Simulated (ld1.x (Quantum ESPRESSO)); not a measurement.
# Bromine: generating and testing a TM potential

Task: generate the file, and judge it by its errors in other configurations, its logarithmic derivatives, its ghosts and its cutoff.

Method: ld1.x (Quantum ESPRESSO) 7.5, PBE, scalar-relativistic.

### Step 1. The atom and the settings

The settings as typed:

```json
{
 "element": "bromine (Br, Z = 35)",
 "type": "norm-conserving Troullier–Martins (Kleinman–Bylander form)",
 "frozen core": "[Ar]",
 "valence charge": "17",
 "reference configuration": "3d10 4s2 4p5",
 "partial waves": "4s (bound): rc 1.45 bohr; 4p (bound): rc 1.45 bohr; 3d (bound): rc 0.70 bohr",
 "local potential": "all-electron potential smoothed inside 1.05 bohr (lloc = -1)",
 "core correction": "not asked for"
}
```

An earlier all-electron run gives the scale for the radii.

All-electron outer shells of the reference configuration (PBE, scalar-relativistic, ld1.x):

```json
{"shell": "3s", "level (eV)": "-238.08", "outermost node (bohr)": "0.23", "outermost maximum (bohr)": "0.48"}
{"shell": "3p", "level (eV)": "-173.49", "outermost node (bohr)": "0.21", "outermost maximum (bohr)": "0.48"}
{"shell": "3d", "level (eV)": "-66.72", "outermost node (bohr)": "–", "outermost maximum (bohr)": "0.43"}
{"shell": "4s", "level (eV)": "-20.13", "outermost node (bohr)": "0.67", "outermost maximum (bohr)": "1.41"}
{"shell": "4p", "level (eV)": "-7.86", "outermost node (bohr)": "0.70", "outermost maximum (bohr)": "1.66"}
```

### Step 2. Generating the potential

Contents of Br.in:

```
 &input
   title='Br', zed=35., rel=1, dft='PBE', iswitch=3,
   config='[Ar] 3d10 4s2 4p5',
   nld=3, rlderiv=1.60, eminld=-7.0, emaxld=5.0, deld=0.02
 /
 &inputp
   pseudotype=2, tm=.true., lloc=-1, rcloc=1.05,
   nlcc=.false.,
   file_pseudopw='Br.UPF', file_wfcaegen='ae.wfc', file_wfcncgen='nc.wfc', file_beta='beta', file_chi='chi'
 /
3
4S  1  0   2.00   0.00  1.45  1.45  0.0
4P  2  1   5.00   0.00  1.45  1.45  0.0
3D  3  2  10.00   0.00  0.70  0.70  0.0
 &test
   configts(1)='3d10 4s2 4p5'
 /
```

Command:

```bash
$ ld1.x < Br.in > Br.out
```

What the program wrote to Br.out (without the banner and most projector matrices):

```text
     Program LD1 v.7.5
     --------------------------- All-electron run ----------------------------

     Br
     scalar relativistic calculation

     atomic number is 35.00
     dft =PBE   lsd =0 sic =0 latt =0  beta=0.20 tr2=1.0E-14
     Exchange-correlation= PBE
                           (   1   4   3   4   0   0   0)
     mesh =1213 r(mesh) =  98.95369 a.u. xmin = -7.00 dx = 0.01250
     1 Ry =  13.60569312 eV, c = 137.03599908

     n l     nl                  e(Ry)          e(Ha)          e(eV)
     1 0     1S 1( 2.00)      -978.8645      -489.4322    -13318.1300
     2 0     2S 1( 2.00)      -127.3806       -63.6903     -1733.1013
     2 1     2P 1( 6.00)      -112.3470       -56.1735     -1528.5587
     3 0     3S 1( 2.00)       -17.4982        -8.7491      -238.0753
     3 1     3P 1( 6.00)       -12.7514        -6.3757      -173.4923
     3 2     3D 1(10.00)        -4.9037        -2.4519       -66.7184
     4 0     4S 1( 2.00)        -1.4798        -0.7399       -20.1342
     4 1     4P 1( 5.00)        -0.5777        -0.2888        -7.8596

     final scf error:  9.2E-15 reached in  38 iterations

     Etot =   -5212.829535 Ry,   -2606.414768 Ha,  -70924.158959 eV

     Ekin =    5325.613312 Ry,    2662.806656 Ha,   72458.660419 eV
     Encl =  -12569.667307 Ry,   -6284.833654 Ha, -171019.036043 eV
     Eh   =    2215.406330 Ry,    1107.703165 Ha,   30142.138670 eV
     Exc  =    -184.181870 Ry,     -92.090935 Ha,   -2505.922004 eV

     normalization and overlap integrals

     s(1S/1S) =  1.000000  <r> =   0.0427  <r2> =    0.0025  r(max) =   0.0279
     s(2S/2S) =  1.000000  <r> =   0.1895  <r2> =    0.0424  r(max) =   0.1584
     s(2P/2P) =  1.000000  <r> =   0.1654  <r2> =    0.0335  r(max) =   0.1280
     s(3S/3S) =  1.000000  <r> =   0.5514  <r2> =    0.3498  r(max) =   0.4817
     s(3P/3P) =  1.000000  <r> =   0.5641  <r2> =    0.3728  r(max) =   0.4817
     s(3D/3D) =  1.000000  <r> =   0.5904  <r2> =    0.4326  r(max) =   0.4305
     s(4S/4S) =  1.000000  <r> =   1.6749  <r2> =    3.2214  r(max) =   1.4115
     s(4P/4P) =  1.000000  <r> =   2.1055  <r2> =    5.2358  r(max) =   1.6606

     ------------------------ End of All-electron run ------------------------

     --------------------- Generating NC pseudopotential ---------------------

      Generating local potential from pseudized AE potential:
      Matching radius rcloc =   1.0500

      Local pseudo, rcloc= 1.046 Estimated cut-off energy=    22.55 Ry

      Wfc   4S  rcut= 1.447  Using Troullier-Martins method

      Wfc   4P  rcut= 1.447  Using Troullier-Martins method

      Wfc   3D  rcut= 0.701  Using Troullier-Martins method

     ------------------- End of pseudopotential generation -------------------

     [... the all-electron block is printed once more ...]


     Computing logarithmic derivative in   1.60950
     Computing logarithmic derivative in   1.60950
     Computing the partial wave expansion
     R is outside the sphere for l=    0 j= 0.00
     R is outside the sphere for l=    1 j= 0.00
     R is outside the sphere for l=    2 j= 0.00

     ---------------------- Testing the pseudopotential ----------------------

     Br
     scalar relativistic calculation

     atomic number is 35.00   valence charge is 17.00
     dft =PBE   lsd =0 sic =0 latt =0  beta=0.20 tr2=1.0E-14
     mesh =1213 r(mesh) =  98.95369 xmin = -7.00 dx = 0.01250

     n l     nl             e AE (Ry)        e PS (Ry)    De AE-PS (Ry)
     3 2     3D   1(10.00)       -4.90371       -4.90383        0.00012
     1 0     4S   1( 2.00)       -1.47984       -1.47985        0.00001
     2 1     4P   1( 5.00)       -0.57767       -0.57767       -0.00000

     eps = 2.1E-15  iter = 17

     Etot =   -5212.829535 Ry,   -2606.414768 Ha,  -70924.158959 eV
     Etotps =  -303.565546 Ry,    -151.782773 Ha,   -4130.219656 eV

     Ekin =     395.274503 Ry,     197.637251 Ha,    5377.983585 eV
     Encl =    -713.452056 Ry,    -356.726028 Ha,   -9707.009733 eV
     Ehrt =     258.035752 Ry,     129.017876 Ha,    3510.755256 eV
     Ecxc =     -31.166697 Ry,     -15.583348 Ha,    -424.044514 eV
     Epseu=    -212.257047 Ry,    -106.128524 Ha,   -2887.904251 eV

     ---------------------- End of pseudopotential test ----------------------
```

Run time: 2.2 s. Hardware: 1 thread of Neoverse-V1, shared host. This counts the later configuration tests of the new file too.

Partial waves on a coarse radial grid (AE all-electron, PS pseudo):

```csv
r (bohr),4s AE,4s PS,3d AE,3d PS
0.072,0.1070,0.0197,0.1205,0.0400
0.145,0.2537,0.0407,0.4819,0.2754
0.217,0.0276,0.0633,0.8526,0.6937
0.290,-0.2428,0.0893,1.1199,1.1074
0.362,-0.3982,0.1190,1.2589,1.3312
0.435,-0.4227,0.1547,1.2962,1.3619
0.507,-0.3469,0.1964,1.2628,1.2903
0.580,-0.2087,0.2464,1.1860,1.1905
0.652,-0.0446,0.3039,1.0881,1.0882
0.725,0.1270,0.3704,0.9801,0.9801
0.798,0.2890,0.4439,0.8717,0.8717
0.870,0.4314,0.5207,0.7695,0.7695
0.942,0.5528,0.5981,0.6745,0.6745
1.015,0.6534,0.6727,0.5870,0.5870
1.088,0.7323,0.7388,0.5086,0.5086
1.160,0.7904,0.7920,0.4403,0.4403
1.232,0.8312,0.8313,0.3802,0.3802
1.305,0.8568,0.8568,0.3270,0.3270
1.378,0.8691,0.8691,0.2807,0.2807
1.450,0.8699,0.8699,0.2411,0.2411
1.522,0.8617,0.8617,0.2068,0.2068
1.595,0.8456,0.8456,0.1769,0.1769
1.668,0.8236,0.8236,0.1511,0.1511
1.740,0.7973,0.7973,0.1292,0.1292
1.812,0.7676,0.7676,0.1104,0.1104
1.885,0.7351,0.7351,0.0941,0.0941
```

### Step 3. Transferability test

Contents of Br.test.in:

```
 &input
   title='Br', zed=35., rel=1, dft='PBE', iswitch=2,
   config='[Ar] 3d10 4s2 4p5'
 /
 &test
   file_pseudo='Br.UPF', nconf=8,
   configts(1)='3d10 4s2 4p5',
   configts(2)='3d10 4s2 4p4',
   configts(3)='3d10 4s2 4p3',
   configts(4)='3d10 4s2 4p2',
   configts(5)='3d9 4s2 4p5',
   configts(6)='3d10 4s1 4p6',
   configts(7)='3d10 4s2 4p5.3',
   configts(8)='3d10 4s2 4p1'
 /
```

Command:

```bash
$ ld1.x < Br.test.in > Br.test.out
```

Br.test.out, the pseudopotential blocks, each with the warnings that came before it:

```text
     ---------------------- Testing the pseudopotential ----------------------

     Br
     scalar relativistic calculation

     atomic number is 35.00   valence charge is 17.00
     dft =PBE   lsd =0 sic =0 latt =0  beta=0.20 tr2=1.0E-14
     mesh =1213 r(mesh) =  98.95369 xmin = -7.00 dx = 0.01250

     n l     nl             e AE (Ry)        e PS (Ry)    De AE-PS (Ry)
     3 2     3D   1(10.00)       -4.90371       -4.90383        0.00012
     1 0     4S   1( 2.00)       -1.47984       -1.47985        0.00001
     2 1     4P   1( 5.00)       -0.57767       -0.57767       -0.00000

     eps = 6.7E-15  iter = 17

     Etot =   -5212.829535 Ry,   -2606.414768 Ha,  -70924.158959 eV
     Etotps =  -303.565546 Ry,    -151.782773 Ha,   -4130.219655 eV

     Ekin =     395.274503 Ry,     197.637251 Ha,    5377.983583 eV
     Encl =    -713.452056 Ry,    -356.726028 Ha,   -9707.009731 eV
     Ehrt =     258.035752 Ry,     129.017876 Ha,    3510.755255 eV
     Ecxc =     -31.166697 Ry,     -15.583348 Ha,    -424.044514 eV
     Epseu=    -212.257047 Ry,    -106.128524 Ha,   -2887.904248 eV

     ---------------------- End of pseudopotential test ----------------------

     Warning: n=3, l=2 expected 0 nodes, found 1
     ---------------------- Testing the pseudopotential ----------------------

     Br
     [...]
     n l     nl             e AE (Ry)        e PS (Ry)    De AE-PS (Ry)
     3 2     3D   1(10.00)       -5.72681       -5.71809       -0.00872  !
     1 0     4S   1( 2.00)       -2.23398       -2.23277       -0.00121
     2 1     4P   1( 4.00)       -1.28406       -1.28338       -0.00068

     eps = 2.4E-15  iter = 29

     Etot =   -5211.906836 Ry,   -2605.953418 Ha,  -70911.604995 eV
     Etotps =  -302.642988 Ry,    -151.321494 Ha,   -4117.667621 eV
     dEtot_ae =       0.922699 Ry
     dEtot_ps =       0.922557 Ry,   Delta E=       0.000142 Ry

     [...]
     ---------------------- End of pseudopotential test ----------------------

     ---------------------- Testing the pseudopotential ----------------------

     Br
     [...]
     n l     nl             e AE (Ry)        e PS (Ry)    De AE-PS (Ry)
     3 2     3D   1(10.00)       -6.67274       -6.65102       -0.02173  !
     1 0     4S   1( 2.00)       -3.07502       -3.07186       -0.00316
     2 1     4P   1( 3.00)       -2.07453       -2.07286       -0.00166

     eps = 4.6E-15  iter = 30

     Etot =   -5210.233974 Ry,   -2605.116987 Ha,  -70888.844544 eV
     Etotps =  -300.971010 Ry,    -150.485505 Ha,   -4094.919204 eV
     dEtot_ae =       2.595562 Ry
     dEtot_ps =       2.594535 Ry,   Delta E=       0.001026 Ry

     [...]
     ---------------------- End of pseudopotential test ----------------------

     ---------------------- Testing the pseudopotential ----------------------

     Br
     [...]
     n l     nl             e AE (Ry)        e PS (Ry)    De AE-PS (Ry)
     3 2     3D   1(10.00)       -7.72172       -7.68445       -0.03727  !
     1 0     4S   1( 2.00)       -3.98388       -3.97833       -0.00555  !
     2 1     4P   1( 2.00)       -2.93163       -2.92928       -0.00235

     eps = 5.7E-15  iter = 27

     Etot =   -5207.736308 Ry,   -2603.868154 Ha,  -70854.862071 eV
     Etotps =  -298.474996 Ry,    -149.237498 Ha,   -4060.959205 eV
     dEtot_ae =       5.093227 Ry
     dEtot_ps =       5.090549 Ry,   Delta E=       0.002678 Ry

     [...]
     ---------------------- End of pseudopotential test ----------------------

     Warning: convergence not achieved
     ---------------------- Testing the pseudopotential ----------------------

     Br
     [...]
     n l     nl             e AE (Ry)        e PS (Ry)    De AE-PS (Ry)
     3 2     3D   1( 9.00)       -6.67139       -6.74646        0.07508  !
     1 0     4S   1( 2.00)       -2.43448       -2.41125       -0.02323  !
     2 1     4P   1( 5.00)       -1.41941       -1.40609       -0.01332  !

     eps = 1.7E-13  iter =201

     Etot =   -5207.064048 Ry,   -2603.532024 Ha,  -70845.715513 eV
     Etotps =  -297.755685 Ry,    -148.877842 Ha,   -4051.172470 eV
     dEtot_ae =       5.765487 Ry
     dEtot_ps =       5.809861 Ry,   Delta E=      -0.044374 Ry

     [...]
     ---------------------- End of pseudopotential test ----------------------

     ---------------------- Testing the pseudopotential ----------------------

     Br
     [...]
     n l     nl             e AE (Ry)        e PS (Ry)    De AE-PS (Ry)
     3 2     3D   1(10.00)       -5.01740       -5.01565       -0.00175
     1 0     4S   1( 1.00)       -1.53798       -1.53714       -0.00084
     2 1     4P   1( 6.00)       -0.62168       -0.62119       -0.00049

     eps = 8.5E-15  iter = 39

     Etot =   -5211.920279 Ry,   -2605.960139 Ha,  -70911.787892 eV
     Etotps =  -302.656374 Ry,    -151.328187 Ha,   -4117.849742 eV
     dEtot_ae =       0.909257 Ry
     dEtot_ps =       0.909172 Ry,   Delta E=       0.000085 Ry

     [...]
     ---------------------- End of pseudopotential test ----------------------

     ---------------------- Testing the pseudopotential ----------------------

     Br
     [...]
     n l     nl             e AE (Ry)        e PS (Ry)    De AE-PS (Ry)
     3 2     3D   1(10.00)       -4.68571       -4.68756        0.00184
     1 0     4S   1( 2.00)       -1.27532       -1.27554        0.00023
     2 1     4P   1( 5.30)       -0.38640       -0.38650        0.00010

     eps = 3.1E-15  iter = 17

     Etot =   -5212.973845 Ry,   -2606.486922 Ha,  -70926.122387 eV
     Etotps =  -303.709897 Ry,    -151.854949 Ha,   -4132.183661 eV
     dEtot_ae =      -0.144309 Ry
     dEtot_ps =      -0.144352 Ry,   Delta E=       0.000042 Ry

     [...]
     ---------------------- End of pseudopotential test ----------------------

     ---------------------- Testing the pseudopotential ----------------------

     Br
     [...]
     n l     nl             e AE (Ry)        e PS (Ry)    De AE-PS (Ry)
     3 2     3D   1(10.00)       -8.86124       -8.80920       -0.05204  !
     1 0     4S   1( 2.00)       -4.94764       -4.93988       -0.00776  !
     2 1     4P   1( 1.00)       -3.84312       -3.84162       -0.00150

     eps = 9.7E-15  iter = 39

     Etot =   -5204.353576 Ry,   -2602.176788 Ha,  -70808.837653 eV
     Etotps =  -295.093829 Ry,    -147.546914 Ha,   -4014.956080 eV
     dEtot_ae =       8.475960 Ry
     dEtot_ps =       8.471717 Ry,   Delta E=       0.004243 Ry

     [...]
     ---------------------- End of pseudopotential test ----------------------
```

Energies count from the reference configuration 3d10 4s2 4p5; the error is all-electron less pseudo. A star marks tests that logged a warning.

| valence configuration | charge | ΔE all-electron (eV) | error AE − PS (meV) |
| --- | --- | --- | --- |
| 3d10 4s2 4p4 * | +1 | 12.554 | +1.9 |
| 3d10 4s2 4p3 | +2 | 35.314 | +14 |
| 3d10 4s2 4p2 | +3 | 69.297 | +36 |
| 3d9 4s2 4p5 * | +1 | 78.443 | -604 |
| 3d10 4s1 4p6 | 0 | 12.371 | +1.2 |
| 3d10 4s2 4p5.3 | -0.3 | -1.963 | +0.6 |
| 3d10 4s2 4p1 | +4 | 115.321 | +58 |

### Step 4. Does it scatter like the atom?

Taken from the files of the generation run. The phase is arctan(r·u′/u) with u = r·R, unwrapped, with energies in Ry. A pole is an energy at which the radial function vanishes at the test radius. The pseudo phase is shifted by a multiple of π to meet the all-electron one at the reference energy. Levels narrower than the energy grid can be missing from the poles. The last column is the largest difference on the grid between −1 and +1 Ry.

```tsv
channel	radius (bohr)	reference (Ry)	poles AE	poles PS	window around the reference with phases within 0.05 rad (Ry)	largest difference near zero (rad)
s	1.61	-1.48	3.50	-6.22, 3.47	above -5.9	0.001
p	1.61	-0.58	none	3.43	below 1.9	0.025
d	1.61	-4.90	-4.77	-4.77	below 1.6	0.020
```

Phases (rad) along the scan:

```csv
E (Ry),p AE,p PS,s AE,s PS
-7.00,1.299,1.292,1.256,4.373
-6.48,1.284,1.278,1.234,4.290
-5.96,1.268,1.260,1.206,1.265
-5.44,1.247,1.240,1.171,1.193
-4.92,1.223,1.216,1.127,1.140
-4.40,1.194,1.186,1.066,1.076
-3.88,1.157,1.149,0.982,0.989
-3.36,1.110,1.102,0.855,0.860
-2.84,1.047,1.039,0.652,0.656
-2.32,0.958,0.950,0.318,0.320
-1.80,0.827,0.821,-0.166,-0.166
-1.28,0.622,0.618,-0.641,-0.641
-0.76,0.297,0.296,-0.963,-0.962
-0.24,-0.157,-0.159,-1.158,-1.157
0.28,-0.604,-0.617,-1.282,-1.281
0.80,-0.919,-0.944,-1.366,-1.365
1.32,-1.117,-1.153,-1.426,-1.426
1.84,-1.246,-1.293,-1.473,-1.472
2.36,-1.333,-1.395,-1.510,-1.510
2.88,-1.397,-1.480,-1.540,-1.541
3.40,-1.445,-1.565,-1.566,-1.568
3.92,-1.484,-1.677,-1.589,-1.592
4.44,-1.516,-1.921,-1.611,-1.614
4.96,-1.543,-3.204,-1.630,-1.635
```

### Step 5. Cutoff and ghost test in a Bessel basis

A separate test, outside the generator: the pseudo-atom's Hamiltonian at the reference potential is diagonalised in spherical Bessel functions j_l(qr) that vanish at 20 bohr, with q² up to the cutoff.

All-electron valence levels (Ry): 4s -1.4798, 4p -0.5777, 3d -4.9037. The lowest levels of each channel (Ry) by cutoff; the last column sums, over occupied levels, occupation times the distance from the level at 400 Ry. A positive value at high cutoff is not a bound level.

```csv
cutoff (Ry),s #1,s #2,p #1,d #1,f #1,Σ f·Δε (mRy)
8,-1.3965,-0.0364,-0.5650,0.0696,0.1178,49918.4
25,-1.5084,-0.9709,-0.5762,0.0437,0.1178,49494.9
50,-5.6246,-1.4784,-0.5773,-0.2462,0.1178,46535.9
100,-6.2354,-1.4798,-0.5776,-1.0389,0.1178,38603.9
180,-6.2428,-1.4798,-0.5777,-3.2644,0.1178,16348.6
400,-6.2428,-1.4798,-0.5777,-4.8993,0.1178,0.0
```

The sum stays within 10 mRy only somewhere over 300 Ry and within 1 mRy only somewhere over 300 Ry. The sum leaves out empty levels, which can need more. Ghost test: ghost state, bound below the all-electron valence or empty levels of the same l: s at -84.9 eV.

### Step 6. What came out

| quantity | value |
| --- | --- |
| cutoffs for 10 and 1 mRy, occupied levels | over 300 Ry and over 300 Ry |
| bound ghosts | s at -84.94 eV |
| largest test error (AE − PS) | -604 meV, for 3d9 4s2 4p5 (one of 2 tests with a warning) |
| largest phase difference near zero energy, channels read | 0.025 rad |

What this shows: It has a bound ghost (s), a state that the atom doesn't have, and that rules the file out. The worst unpolarised test, 3d9 4s2 4p5, is off by 604 meV on 78.4 eV; by total energies transferability rates as poor. That test lies far up in energy; among those under 40 eV, nearer to bonding, the largest error is 14 meV. By its cutoff, over 300 Ry for the looser tolerance, it is very hard. The slowest occupied level is 3d: taken alone it needs over 300 Ry to come within 1 mRy, against 55 Ry for 4s. Near zero energy the phases of the channels with partial waves agree within 0.025 rad. The pseudo curves have a pole with no partner nearby in the atom's: s at -6.22 Ry.
